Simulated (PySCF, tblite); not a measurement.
# C4H5BO3S2: geometry, infrared bands and NMR shifts

Wanted: the infrared bands and NMR shifts of C4H5BO3S2 (`OB(O)Sc1csc(O)c1`), by calculation.

The runs use tblite 0.8.0 and PySCF 2.14.0, with density-fitted response routines of our own; the level of theory stands in each step. All values are computed, except where a source is named. Atoms are numbered from 0 throughout.

## Step 1: The molecule as given

15 atoms, charge 0, multiplicity 1; geometry from: force field or distance geometry start.

Bonds of the start (Å): O0–B1 1.47, B1–O2 1.48, B1–S3 1.86, S3–C4 1.81, C4–C5 1.38, C5–S6 1.71, S6–C7 1.74, C7–O8 1.41, C7–C9 1.36, C9–C4 1.35, O0–H10 0.98, O2–H11 1.00, C5–H12 1.09, O8–H13 1.03, C9–H14 1.11.

## Step 2: Relaxing the molecule with GFN2-xTB

What the job is given:

```
{"job": {"kind": "relax", "xc": "GFN2-xTB", "basis": "xTB"}, "charge": 0, "multiplicity": 1}
O      2.148800     1.341700    -0.808300
B      2.460200     0.172300     0.020800
O      2.779900     0.497400     1.433300
S      1.535400    -1.393200    -0.391600
C     -0.241100    -1.084200    -0.219200
C     -1.153600    -2.088100    -0.482700
S     -2.714800    -1.438100    -0.241500
C     -2.139000     0.143900     0.196700
O     -2.897400     1.274100     0.546500
C     -0.785500     0.095000     0.134300
H      2.778700     1.290900    -1.558400
H      2.092700     1.156700     1.732000
H     -0.913200    -3.112900    -0.772000
H     -2.774000     2.151600     0.022800
H     -0.181400     1.000900     0.365500
```

Command:

```bash
$ OMP_NUM_THREADS=1 python probes_run.py task.json out
```

One launch serves the whole session: the jobs run in the order shown.

Standard output:

```text
step      E/eV     max force
  0    -844.50452    4.185
  1    -845.22845    2.695
  2    -845.56976    1.547
  3    -845.68585    1.334
  4    -845.96052    1.389
  5    -846.05685    1.161
  6    -846.17151    1.195
  7    -846.27310    1.039
  8    -846.40188    1.223
  9    -846.47455    0.879
 10    -846.49393    1.641
 11    -846.54241    0.554
 12    -846.56692    0.369
 13    -846.61528    0.368
 14    -846.62506    0.399
 15    -846.63733    0.311
 16    -846.64540    0.186
 17    -846.65052    0.207
 18    -846.65455    0.204
 19    -846.65901    0.183
 20    -846.66340    0.180
 21    -846.66760    0.219
 22    -846.67174    0.199
 23    -846.67638    0.155
 24    -846.68118    0.170
 25    -846.68562    0.165
 26    -846.68926    0.171
 27    -846.69302    0.147
 28    -846.69653    0.183
 29    -846.70011    0.197
 30    -846.70323    0.167
 31    -846.70678    0.130
 32    -846.70881    0.116
 33    -846.71102    0.126
 34    -846.71252    0.126
 35    -846.71418    0.116
 36    -846.71555    0.086
 37    -846.71640    0.101
 38    -846.71676    0.075
 39    -846.71718    0.089
 40    -846.71760    0.064
 41    -846.71850    0.051
 42    -846.71889    0.068
 43    -846.71948    0.094
 44    -846.71998    0.085
 45    -846.72059    0.049
 46    -846.72101    0.049
 47    -846.72136    0.062
 48    -846.72184    0.087
 49    -846.72269    0.099
 50    -846.72395    0.108
 51    -846.72562    0.112
 52    -846.72800    0.130
 53    -846.73210    0.174
 54    -846.74001    0.297
 55    -846.75241    0.368
 56    -846.76612    0.402
 57    -846.77372    0.499
 58    -846.79245    0.234
 59    -846.80071    0.203
 60    -846.81097    0.280
 61    -846.81741    0.287
 62    -846.82571    0.228
 63    -846.83248    0.263
 64    -846.83928    0.228
 65    -846.84861    0.298
 66    -846.85964    0.348
 67    -846.86522    0.410
 68    -846.87352    0.303
 69    -846.87553    0.357
 70    -846.88235    0.144
 71    -846.88495    0.373
 72    -846.88795    0.218
 73    -846.89005    0.108
 74    -846.89193    0.104
 75    -846.89442    0.161
 76    -846.89741    0.160
 77    -846.89997    0.194
 78    -846.90224    0.154
 79    -846.90436    0.181
 80    -846.90671    0.149
 81    -846.90919    0.120
 82    -846.91113    0.156
 83    -846.91252    0.148
 84    -846.91378    0.123
 85    -846.91486    0.069
 86    -846.91556    0.074
 87    -846.91637    0.082
 88    -846.91723    0.070
 89    -846.91838    0.076
 90    -846.91952    0.074
 91    -846.92037    0.057
 92    -846.92085    0.050
 93    -846.92120    0.066
 94    -846.92161    0.060
 95    -846.92214    0.067
 96    -846.92264    0.061
 97    -846.92297    0.042
 98    -846.92312    0.033
 99    -846.92322    0.028
100    -846.92332    0.021
101    -846.92341    0.029
102    -846.92349    0.033
103    -846.92360    0.034
104    -846.92375    0.034
105    -846.92392    0.031
106    -846.92403    0.021
107    -846.92409    0.020
108    -846.92412    0.020
109    -846.92418    0.023
110    -846.92429    0.032
111    -846.92445    0.033
112    -846.92462    0.031
113    -846.92474    0.034
114    -846.92483    0.038
115    -846.92495    0.045
116    -846.92513    0.048
117    -846.92530    0.028
118    -846.92539    0.020
119    -846.92541    0.014
120    -846.92542    0.009
```

Relaxation path: (not every step is listed)

```csv
step,energy from step 0 (eV),largest force (eV/Å)
0,0.0000,4.1845
1,-0.7239,2.6946
2,-1.0652,1.5469
3,-1.1813,1.3344
4,-1.4560,1.3885
5,-1.5523,1.1612
6,-1.6670,1.1949
7,-1.7686,1.0391
8,-1.8974,1.2233
18,-2.1500,0.2041
28,-2.1920,0.1830
38,-2.2122,0.0746
48,-2.2173,0.0871
58,-2.2879,0.2342
68,-2.3690,0.3028
78,-2.3977,0.1540
88,-2.4127,0.0698
98,-2.4186,0.0330
108,-2.4196,0.0205
115,-2.4204,0.0446
116,-2.4206,0.0478
117,-2.4208,0.0284
118,-2.4209,0.0200
119,-2.4209,0.0139
120,-2.4209,0.0086
```

Distances of close pairs at the start and the end, largest changes first:

```csv
bond,before (Å),after (Å),change (Å)
B1–O2,1.484,1.345,-0.139
O0–B1,1.467,1.351,-0.116
C4–C9,1.346,1.419,+0.073
O8–H13,1.029,0.965,-0.065
C7–O8,1.405,1.352,-0.053
O2–H11,0.998,0.958,-0.040
S3–C4,1.811,1.772,-0.039
C9–H14,1.113,1.075,-0.038
```

The next job starts from the end point, and lists it.

## Step 3: Harmonic vibrations with GFN2-xTB

What the job is given:

```
{"job": {"kind": "ir", "xc": "GFN2-xTB", "basis": "xTB"}, "charge": 0, "multiplicity": 1}
O      3.519305     0.650182    -0.328989
B      2.223005     0.334295    -0.118426
O      1.612162     0.690863     1.025886
S      1.267942    -0.599971    -1.370637
C     -0.317801    -0.707941    -0.587223
C     -0.916828    -1.888261    -0.299363
S     -2.467037    -1.657853     0.426974
C     -2.276684     0.062480     0.332554
O     -3.275665     0.843787     0.800880
C     -1.097278     0.423734    -0.233410
H      3.921631     0.374272    -1.151204
H      2.169508     1.149373     1.655663
H     -0.549027    -2.877673    -0.475454
H     -3.041398     1.772770     0.688247
H     -0.776250     1.437933    -0.387410
```

Standard output:

```text
mode    cm-1     km/mol
  1      24.7      0.71
  2      51.2      1.63
  3      69.8      0.16
  4     194.2      3.88
  5     212.0      4.68
  6     257.4      0.88
  7     276.9      3.62
  8     306.9    126.41
  9     351.7      2.50
 10     368.9     24.48
 11     439.3      3.47
 12     444.6      0.45
 13     480.7     24.63
 14     515.2      5.75
 15     532.0     70.57
 16     559.9      2.91
 17     575.0    280.61
 18     592.8     31.00
 19     715.6      1.43
 20     720.3     14.83
 21     775.1      8.83
 22     847.4     26.45
 23     868.2     21.62
 24     924.0    134.95
 25     937.6    219.70
 26    1075.0      9.03
 27    1097.6    271.64
 28    1136.4    123.78
 29    1144.2    560.37
 30    1238.9     33.58
 31    1311.1    320.47
 32    1348.7      3.27
 33    1499.3     61.22
 34    1580.9    221.25
 35    3135.1     11.25
 36    3183.4      2.33
 37    3516.8     24.98
 38    3608.7     25.26
 39    3644.8     39.18
```

The strongest bands and the atoms that carry them (share of the mass-weighted mode):

```
cm⁻¹  km/mol                                atoms
 307   126.4                             H13 88 %
 575   280.6           H11 60 %, B1 18 %, O2 11 %
 924   134.9           H11 54 %, O2 21 %, O0 17 %
 938   219.7                    H10 76 %, O2 13 %
1098   271.6  H13 34 %, O8 20 %, C9 16 %, C7 13 %
1144   560.4           B1 48 %, H11 16 %, O0 14 %
1311   320.5                     B1 70 %, O2 15 %
1581   221.2                     C7 52 %, C9 32 %
```

## Step 4: Nuclear shieldings: PBE0/pcSseg-1

The job, as its differences from that of step 3:

```diff
@@ -1,2 +1,2 @@
-{"job": {"kind": "ir", "xc": "GFN2-xTB", "basis": "xTB"}, "charge": 0, "multiplicity": 1}
+{"job": {"kind": "nmr", "xc": "PBE0", "basis": "pcSseg-1"}, "charge": 0, "multiplicity": 1}
 O      3.519305     0.650182    -0.328989
```

Method: GIAO PBE0/pcSseg-1 NMR shielding, non-relativistic, gas phase.

Standard output:

```text
coarse grid: 15040 points
cycle   1  E = -1201.3768476863  dE =  2.039e+00  |g| = 9.988e-01  |ddm| = 4.003e+00
cycle   2  E = -1201.2246728452  dE =  1.522e-01  |g| = 1.367e+00  |ddm| = 1.663e+00
cycle   3  E = -1201.5548912104  dE = -3.302e-01  |g| = 9.558e-02  |ddm| = 1.034e+00
cycle   4  E = -1201.5566625078  dE = -1.771e-03  |g| = 4.172e-02  |ddm| = 1.266e-01
cycle   5  E = -1201.5569703268  dE = -3.078e-04  |g| = 1.951e-02  |ddm| = 5.544e-02
cycle   6  E = -1201.5570613882  dE = -9.106e-05  |g| = 4.491e-03  |ddm| = 2.475e-02
cycle   7  E = -1201.5570659320  dE = -4.544e-06  |g| = 1.417e-03  |ddm| = 5.861e-03
final grid: 140016 points
cycle   8  E = -1201.6486669599  dE = -3.306e-05  |g| = 1.345e-02  |ddm| = 3.420e-02
cycle   9  E = -1201.6486095767  dE =  5.738e-05  |g| = 2.079e-02  |ddm| = 3.163e-02
cycle  10  E = -1201.6487037429  dE = -9.417e-05  |g| = 2.497e-03  |ddm| = 2.220e-02
cycle  11  E = -1201.6487052558  dE = -1.513e-06  |g| = 4.402e-04  |ddm| = 2.947e-03
cycle  12  E = -1201.6487052960  dE = -4.022e-08  |g| = 1.404e-04  |ddm| = 4.608e-04
cycle  13  E = -1201.6487053000  dE = -3.943e-09  |g| = 4.488e-05  |ddm| = 1.496e-04
cycle  14  E = -1201.6487053004  dE = -4.236e-10  |g| = 1.242e-05  |ddm| = 4.924e-05
converged SCF energy = -1201.6487053004

GIAO shielding tensors (ppm)
atom      isotropic    diamagn.    paramagn.     s11        s22        s33       span
  0 O      218.945     382.978    -164.033    118.719    265.189    272.928    154.209
  1 B       72.038     194.746    -122.707     57.886     67.940     90.289     32.403
  2 O      221.520     390.846    -169.325    142.793    247.290    274.478    131.685
  3 S      552.450    1059.207    -506.757    427.653    503.972    725.724    298.071
  4 C       57.998     259.825    -201.827    -21.380     62.686    132.688    154.067
  5 C       67.192     256.006    -188.814    -21.601     91.551    131.626    153.227
  6 S      312.359    1055.267    -742.908    202.094    350.146    384.836    182.742
  7 C       15.603     261.198    -245.595    -52.960     18.076     81.692    134.652
  8 O      224.401     384.317    -159.915    163.997    248.491    260.714     96.717
  9 C       72.424     253.822    -181.398     12.614     75.808    128.848    116.234
 10 H       27.601      30.153      -2.552     21.042     24.820     36.941     15.899
 11 H       27.711      29.823      -2.112     20.955     22.936     39.242     18.287
 12 H       25.428      31.952      -6.524     21.607     26.243     28.433      6.826
 13 H       27.277      32.137      -4.860     18.814     26.151     36.864     18.050
 14 H       25.642      33.660      -8.019     22.102     25.484     29.338      7.236
```

Wall time 72 s (1 thread of Arm Neoverse N1, shared host); peak memory 0.93 GiB.

The references, computed at this level on geometries of the same kind, shield at (ppm): 1H TMS 31.72, 13C TMS 186.9, 17O H2O 336.1, 11B BF3·OEt2 100.1, 33S CS2 504. Their shielding less the atom's gives the shift. The references are single molecules in the gas phase, so shifts against H2O, NH3, PH3, H3PO4 or CFCl3 are not on the usual liquid scales and can be off by tens of ppm. Atoms listed in one row are averaged.

| atoms | environment | σ (ppm) | δ (ppm) | δ scaled to CDCl3 |
| --- | --- | --- | --- | --- |
| C7 | aromatic carbon bearing oxygen | 15.6 | 171.3 | 160.9 |
| C4 | aromatic carbon bearing sulfur | 58.0 | 128.9 | 119.5 |
| C5 | aromatic CH next to the ring sulfur | 67.2 | 119.7 | 110.5 |
| C9 | aromatic CH | 72.4 | 114.5 | 109.8 |
| H12 | hydrogen on an aromatic CH next to the ring sulfur | 25.43 | 6.29 | 6.03 |
| H14 | hydrogen on an aromatic CH | 25.64 | 6.08 | 5.83 |
| H13 | hydrogen on a phenol-type oxygen | 27.28 | 4.44 | – |
| H10, H11 | hydrogen on an oxygen bonded to B | 27.66 | 4.06 | – |
| O0, O2 | oxygen bonded to B, H | 220.2 | 115.8 | – |
| O8 | phenol-type oxygen | 224.4 | 111.7 | – |
| B1 | boron bonded to 2 O, S | 72.0 | 28.0 | – |
| S6 | aromatic ring sulfur | 312 | 191 | – |
| S3 | sulfur bonded to C, B | 552 | -49 | – |

The scaled column applies a straight-line fit of computed shieldings to shifts measured in CDCl3, with any fitted terms for Cl, Br or S neighbours (root-mean-square error 0.16 ppm for H, 1.9 ppm for C).

The run also stored atomic charges by several schemes (e):

```
 atoms  Mulliken    IAO  Hirshfeld  ESP fit
O0, O2     -0.40  -0.55      -0.25    -0.69
    B1      0.52   0.38       0.21     0.62
    S3     -0.12   0.03      -0.06    -0.37
    C4     -0.27  -0.11      -0.04     0.33
    C5     -0.22  -0.34      -0.10    -0.41
    S6      0.27   0.32       0.10     0.07
    C7      0.02   0.07       0.05     0.25
    O8     -0.37  -0.46      -0.19    -0.49
    C9      0.02  -0.26      -0.12    -0.52
```

Mayer bond orders: O0–B1 1.22, B1–O2 1.23, B1–S3 1.00, S3–C4 1.03, C4–C5 1.59, C5–S6 1.12, S6–C7 1.14, C7–O8 1.07, C7–C9 1.53, C9–C4 1.17.

Ring of atoms C4, C5, S6, C7, C9: NICS(0) -12.1, NICS(1) -9.3, NICS(1)zz -20.0 ppm (means of both faces).

## Step 5: Results

```
                                                               quantity                           value
                              strongest single infrared mode (GFN2-xTB)           1144 cm⁻¹, 560 km/mol
                                           zero-point energy (GFN2-xTB)                   58.0 kcal/mol
                                 13C shifts against TMS (PBE0/pcSseg-1)  171.3, 128.9, 119.7, 114.5 ppm
 1H shifts against TMS (PBE0/pcSseg-1, means over atoms taken as alike)      6.29, 6.08, 4.44, 4.06 ppm
17O shifts against H2O (PBE0/pcSseg-1, means over atoms taken as alike)                115.8, 111.7 ppm
                            11B shifts against BF3·OEt2 (PBE0/pcSseg-1)                        28.0 ppm
                                 33S shifts against CS2 (PBE0/pcSseg-1)                    191, -49 ppm
```

Over 120 steps the energy fell by 2.421 eV; of the close pairs, B1–O2 changed most, 1.484 to 1.345 Å. All 39 modes are real, so the xTB geometry is a minimum. The strongest single mode, at 1144 cm⁻¹, has its largest shares on B1, H11 and O0 (the list is cut at 3 atoms). Unscaled tight-binding wavenumbers are off by several per cent, some by more. Its intensities can rank the bands wrongly. At PBE0/pcSseg-1: The widest tensor belongs to S3: span 298 ppm, with a paramagnetic part of -507 ppm. NICS(1)zz of -20 ppm above the planar ring from C4 marks a diatropic (aromatic) ring current.
